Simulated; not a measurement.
# NaHg2: properties of a relaxed candidate, part 3 of 3

This session takes a relaxed cell of NaHg2 and sets out to see whether it has a gap, which orbitals make up the states near it and how charge is shared, tighten the relaxation and compute its phonons.

DFT PBE, scalar-relativistic, plane waves, PAW. Earlier steps stand in the parts before.

### Step 6. Phonons on a q mesh

The input, input.yaml:

```yaml
crystal:
  lattice:
    - [3.5845074316, 0.0, 0.0]
    - [-1.7922537158, 3.1042744958, 0.0]
    - [0.0, 0.0, 7.3915472743]
  atoms:
    - { symbol: Na, position: [0.0, 0.0, 0.0] }
    - { symbol: Hg, position: [0.3333333333, 0.6666666667, 0.6694091707] }
    - { symbol: Hg, position: [0.6666666667, 0.3333333333, 0.3305908293] }
basis:
  ecutwfc: 420
kpoints:
  mp_grid: { grid: [18, 18, 6] }
hamiltonian:
  xc: pbe
scf:
  occupations: { method: fermi_dirac, width: 0.15 }
output:
  eigenvalues: true
phonons:
  method: dfpt
  eigenvectors: true
  qmesh: [2, 2, 1]
  temperatures: { t_max: 1000, t_step: 100 }
  qpath:
    path:
      - [[0.0, 0.0, 0.0], [0.5, 0.0, 0.0], [0.33333333, 0.33333333, 0.0], [0.0, 0.0, 0.0], [0.0, 0.0, 0.5], [0.5, 0.0, 0.5], [0.33333333, 0.33333333, 0.5], [0.0, 0.0, 0.5]]
      - [[0.5, 0.0, 0.5], [0.5, 0.0, 0.0]]
      - [[0.33333333, 0.33333333, 0.5], [0.33333333, 0.33333333, 0.0]]
    npoints: 8
```

On the command line:

```sh
$ dft run input.yaml --threads 1 --pin off --max-ram 2048MiB --backend cpu --events-out ev --progress --plain --runs-dir out
```

The log of the run:

```text
Warning: RAYON_NUM_THREADS=1 ignored (pool sized by the plan → 1); use --threads N
band count auto-derived: 31 (N_el = 49.0; filled up to band 25; 30 by the electrons, moments and atoms)
Engine: dft, aarch64-unknown-linux-gnu
Pseudopotentials: kind: paw
Pseudopotential: Na, paw, valence charge 9, recommended cutoff 420 eV (normal), Na.paw
Pseudopotential: Hg, paw, valence charge 20, recommended cutoff 420 eV (normal), Hg.paw
Functional definition: PBE
  parameter kappa = 0.804
  parameter beta = 0.06672455060314922
  exchange = pbe_x(kappa = kappa, mu = beta*pi^2/3)
  correlation = pbe_c(beta = beta)
Crystal: 3 atoms, lattice volume = 82.248 Å³
Basis set: ecut = 420 eV, 1567 PW (Γ), exchange–correlation on 48×48×100 points (8 copies of the dense FFT grid, shifted against one another)
Bands: 31, of which v1, the nominal top of the filled ones, is band 25 counted from 1 (24 counted from 0)
Symmetry: 12 space group operations
k-points: 202 of 1944
Non-local potential: Na, projectors of the file, l = 0: 3, l = 1: 2, l = 2: 1
Non-local potential: Hg, projectors of the file, l = 0: 3, l = 1: 2, l = 2: 2, l = 3: 1
PAW form: soft (Blöchl's): semilocal exchange-correlation on the pseudo side does not see the compensation charge
PAW one-centre angular grid: Na, 110 points (default); XC on 64 Gauss nodes
PAW one-centre angular grid: Hg, 590 points (default); XC on 64 Gauss nodes
Initial density: superposition of atomic densities (neutral atoms: chi_scale 0, normalization atom), corrected by the library's trained network
Initial wavefunctions: pseudopotential atomic-orbital guess
Functional: x = pbe(κ = 0.804, μ = 0.2195149727645171), c = pbe(β = 0.06672455060314922)
SCF iter   1: F=—  HF=-29113.835466 eV  |F-HF|=—  |Δ(HF+E_count)|=         —  Δρ=1.81e-3  dr2=1.08e-2  ethr=1.77e-3  ⟨swp⟩=5.8  Hψ=24037  notcnv=0  defer=7
preconditioner: auto → LDOS  [metal: Δε(μ)=0.018 eV  Ē_g=10.773 eV  σ=0.150 eV  W_gap=0.03  n_scr=22 (ndim 8)  ℏωp=20.5 eV  f_vac=0.035  D(μ)=1.18/eV (n_scr^D=2)  β→1.0]
SCF iter   2: F=—  HF=-29113.835477 eV  |F-HF|=—  |Δ(HF+E_count)|=   1.13e-5  Δρ=1.57e-3  dr2=2.93e-3  ethr=2.21e-5  ⟨swp⟩=2.0  Hψ=10323  notcnv=0  defer=7
SCF iter   3: F=—  HF=-29113.834870 eV  |F-HF|=—  |Δ(HF+E_count)|=   6.07e-4  Δρ=5.41e-4  dr2=6.80e-4  ethr=5.99e-6  ⟨swp⟩=2.0  Hψ=9001  notcnv=0  defer=7
SCF iter   4: F=—  HF=-29113.834771 eV  |F-HF|=—  |Δ(HF+E_count)|=   9.92e-5  Δρ=1.44e-4  dr2=6.07e-5  ethr=1.39e-6  ⟨swp⟩=2.4  Hψ=8772  notcnv=0  defer=7
SCF iter   5: F=—  HF=-29113.834766 eV  |F-HF|=—  |Δ(HF+E_count)|=   5.17e-6  Δρ=3.88e-5  dr2=2.12e-6  ethr=1.24e-7  ⟨swp⟩=2.3  Hψ=9274  notcnv=0  defer=7
SCF iter   6: F=—  HF=-29113.834770 eV  |F-HF|=—  |Δ(HF+E_count)|=   4.52e-6  Δρ=8.08e-6  dr2=8.65e-8  ethr=4.33e-9  ⟨swp⟩=2.0  Hψ=9542  notcnv=0  defer=7
SCF iter   7: F=—  HF=-29113.834770 eV  |F-HF|=—  |Δ(HF+E_count)|=   5.74e-8  Δρ=3.57e-6  dr2=7.60e-9  ethr=1.76e-10  ⟨swp⟩=2.0  Hψ=8827  notcnv=0  defer=7
SCF iter   8: F=—  HF=-29113.834770 eV  |F-HF|=—  |Δ(HF+E_count)|=   8.03e-9  Δρ=7.11e-7  dr2=5.12e-10  ethr=1.55e-11  ⟨swp⟩=2.0  Hψ=9705  notcnv=0  defer=7
SCF iter   9: F=—  HF=-29113.834770 eV  |F-HF|=—  |Δ(HF+E_count)|=  4.00e-10  Δρ=1.56e-7  dr2=1.50e-11  ethr=1.05e-12  ⟨swp⟩=2.0  Hψ=9387  notcnv=0  defer=7
SCF iter  10: F=-29113.834770 eV  HF=-29113.834770 eV  |F-HF|=7.28e-12  |Δ(HF+E_count)|=  7.28e-12  Δρ=2.39e-8  dr2=3.98e-13  ethr=1.00e-12  ⟨swp⟩=6.6  Hψ=27106  notcnv=0
SCF 1 converged in 10 iterations: F = -29113.834770 eV  dr2 = 3.98e-13
phonons: the bands overlap, so this run is a metal and interpolates without the dipole-dipole term. If the crystal is really an insulator or semiconductor, its LO-TO splitting is missing
NSCF: frozen V_eff on 202 k-points
WARN: eigensolver did not converge (k=0): 1 band(s) unlocked after 20 sweeps at ethr=2.37e-12 eV (storage-precision floor; scheduled 1.00e-12 eV) (lowest unlocked band 30, counted from 0; max residual 5.76e-6 eV among the unlocked bands, 5.76e-6 eV over every band; other slots of this pass that fall short are told together in one closing line; warning suppressed until the next SCF loop or pass starts)
WARN: eigensolver did not converge in 9 slots of this pass, the one above among them; of largest residual over every band (k=109): 1 band(s) unlocked (lowest unlocked band 30, counted from 0; max residual 4.64e-5 eV among the unlocked bands, 4.64e-5 eV over every band); of lowest unlocked band (k=0): band 30
NSCF: frozen V_eff on 524 k-points
DFPT response loops at q = (0, 0, 0) (fractional): preconditioner auto → Kerker (q_TF=auto, 2.503 Å⁻¹) (partly filled bands, converged f_vac=0.023); β = 1.00, the filter's whole step (`scf.mixing.beta` (0.50) is not read by the response loops under this deck's `scf.mixing.preconditioner`; to damp them name `kerker` or `kerker_dos`, under which they read `scf.mixing.beta`, and type it under 1.00, their step now; both keys bind the ground state too); Broyden in place of MSR1
the response loops of the zone centre start from zero, take more passes and end by a threshold: the memory limit or budget leaves too little room for the subspace of the ground state's own states beside the solves, or none could be made (phonons.method)
```

Wall time 5.9 min (1 thread of Arm Neoverse V2, shared host).

The run hit its time limit, so its numbers aren't used.

### Step 7. Zone-centre modes

input.yaml, as its differences from that of step 6:

```diff
@@ -22,9 +22 @@
   eigenvectors: true
-  qmesh: [2, 2, 1]
-  temperatures: { t_max: 1000, t_step: 100 }
-  qpath:
-    path:
-      - [[0.0, 0.0, 0.0], [0.5, 0.0, 0.0], [0.33333333, 0.33333333, 0.0], [0.0, 0.0, 0.0], [0.0, 0.0, 0.5], [0.5, 0.0, 0.5], [0.33333333, 0.33333333, 0.5], [0.0, 0.0, 0.5]]
-      - [[0.5, 0.0, 0.5], [0.5, 0.0, 0.0]]
-      - [[0.33333333, 0.33333333, 0.5], [0.33333333, 0.33333333, 0.0]]
-    npoints: 8
```

On the command line:

```sh
$ dft run input.yaml --threads 1 --pin off --max-ram 2048MiB --backend cpu --events-out ev --progress --plain --runs-dir out
```

The log of the run:

```text
Warning: RAYON_NUM_THREADS=1 ignored (pool sized by the plan → 1); use --threads N
band count auto-derived: 31 (N_el = 49.0; filled up to band 25; 30 by the electrons, moments and atoms)
Engine: dft, aarch64-unknown-linux-gnu
Pseudopotentials: kind: paw
Pseudopotential: Na, paw, valence charge 9, recommended cutoff 420 eV (normal), Na.paw
Pseudopotential: Hg, paw, valence charge 20, recommended cutoff 420 eV (normal), Hg.paw
Functional definition: PBE
  parameter kappa = 0.804
  parameter beta = 0.06672455060314922
  exchange = pbe_x(kappa = kappa, mu = beta*pi^2/3)
  correlation = pbe_c(beta = beta)
Crystal: 3 atoms, lattice volume = 82.248 Å³
Basis set: ecut = 420 eV, 1567 PW (Γ), exchange–correlation on 48×48×100 points (8 copies of the dense FFT grid, shifted against one another)
Bands: 31, of which v1, the nominal top of the filled ones, is band 25 counted from 1 (24 counted from 0)
Symmetry: 12 space group operations
k-points: 524 of 1944 (irreducible under 2 space group operations, time reversal used)
Non-local potential: Na, projectors of the file, l = 0: 3, l = 1: 2, l = 2: 1
Non-local potential: Hg, projectors of the file, l = 0: 3, l = 1: 2, l = 2: 2, l = 3: 1
PAW form: soft (Blöchl's): semilocal exchange-correlation on the pseudo side does not see the compensation charge
PAW one-centre angular grid: Na, 110 points (default); XC on 64 Gauss nodes
PAW one-centre angular grid: Hg, 590 points (default); XC on 64 Gauss nodes
Initial density: superposition of atomic densities (neutral atoms: chi_scale 0, normalization atom), corrected by the library's trained network
Initial wavefunctions: pseudopotential atomic-orbital guess
Functional: x = pbe(κ = 0.804, μ = 0.2195149727645171), c = pbe(β = 0.06672455060314922)
SCF iter   1: F=—  HF=-29113.835460 eV  |F-HF|=—  |Δ(HF+E_count)|=         —  Δρ=1.81e-3  dr2=1.08e-2  ethr=1.77e-3  ⟨swp⟩=5.7  Hψ=61986  notcnv=0  defer=14
preconditioner: auto → LDOS  [metal: Δε(μ)=0.018 eV  Ē_g=10.773 eV  σ=0.150 eV  W_gap=0.03  n_scr=22 (ndim 8)  ℏωp=20.5 eV  f_vac=0.035  D(μ)=1.18/eV (n_scr^D=2)  β→1.0]
SCF iter   2: F=—  HF=-29113.835481 eV  |F-HF|=—  |Δ(HF+E_count)|=   2.06e-5  Δρ=1.57e-3  dr2=2.94e-3  ethr=2.21e-5  ⟨swp⟩=2.0  Hψ=26773  notcnv=0  defer=14
SCF iter   3: F=—  HF=-29113.834874 eV  |F-HF|=—  |Δ(HF+E_count)|=   6.07e-4  Δρ=5.40e-4  dr2=6.80e-4  ethr=6.00e-6  ⟨swp⟩=2.0  Hψ=23361  notcnv=0  defer=14
SCF iter   4: F=—  HF=-29113.834774 eV  |F-HF|=—  |Δ(HF+E_count)|=   9.99e-5  Δρ=1.44e-4  dr2=6.05e-5  ethr=1.39e-6  ⟨swp⟩=2.4  Hψ=22769  notcnv=0  defer=14
SCF iter   5: F=—  HF=-29113.834768 eV  |F-HF|=—  |Δ(HF+E_count)|=   5.91e-6  Δρ=3.88e-5  dr2=2.12e-6  ethr=1.23e-7  ⟨swp⟩=2.3  Hψ=24004  notcnv=0  defer=14
SCF iter   6: F=—  HF=-29113.834770 eV  |F-HF|=—  |Δ(HF+E_count)|=   2.48e-6  Δρ=8.08e-6  dr2=8.65e-8  ethr=4.33e-9  ⟨swp⟩=2.0  Hψ=24774  notcnv=0  defer=14
SCF iter   7: F=—  HF=-29113.834770 eV  |F-HF|=—  |Δ(HF+E_count)|=   5.75e-8  Δρ=3.56e-6  dr2=7.59e-9  ethr=1.77e-10  ⟨swp⟩=2.0  Hψ=22921  notcnv=0  defer=14
SCF iter   8: F=—  HF=-29113.834770 eV  |F-HF|=—  |Δ(HF+E_count)|=   8.01e-9  Δρ=7.12e-7  dr2=5.12e-10  ethr=1.55e-11  ⟨swp⟩=2.0  Hψ=25194  notcnv=0  defer=14
SCF iter   9: F=—  HF=-29113.834770 eV  |F-HF|=—  |Δ(HF+E_count)|=  4.11e-10  Δρ=1.56e-7  dr2=1.50e-11  ethr=1.05e-12  ⟨swp⟩=2.0  Hψ=24360  notcnv=0  defer=14
SCF iter  10: F=-29113.834770 eV  HF=-29113.834770 eV  |F-HF|=7.28e-12  |Δ(HF+E_count)|=  1.09e-11  Δρ=2.40e-8  dr2=3.99e-13  ethr=1.00e-12  ⟨swp⟩=6.5  Hψ=69953  notcnv=0
SCF 1 converged in 10 iterations: F = -29113.834770 eV  dr2 = 3.99e-13
DFPT response loops at Γ: preconditioner auto → Kerker (q_TF=auto, 2.503 Å⁻¹) (partly filled bands, converged f_vac=0.023); β = 1.00, the filter's whole step (`scf.mixing.beta` (0.50) is not read by the response loops under this deck's `scf.mixing.preconditioner`; to damp them name `kerker` or `kerker_dos`, under which they read `scf.mixing.beta`, and type it under 1.00, their step now; both keys bind the ground state too); Broyden in place of MSR1
the response loops of the zone centre start from zero, take more passes and end by a threshold: the memory limit or budget leaves too little room for the subspace of the ground state's own states beside the solves, or none could be made (phonons.method)
```

Run time: 2 min. Hardware: 1 thread of Arm Neoverse V2, shared host.

Time ran out before the run ended; nothing from it is used below.

### Step 8. Outcome

What follows sums up all 3 parts.

| quantity | value |
| --- | --- |
| gap | none (metal) |
| states at the Fermi level | 1.17 per eV per cell |
| Bader charges | Na +0.74, Hg -0.37 e |

**Reading.** Bands cross the Fermi level: a metal at this level of theory. Charge transfer between the atoms is strong (Bader charges up to 0.7 e). Spin-orbit coupling is left out, which matters for the bands of Hg.
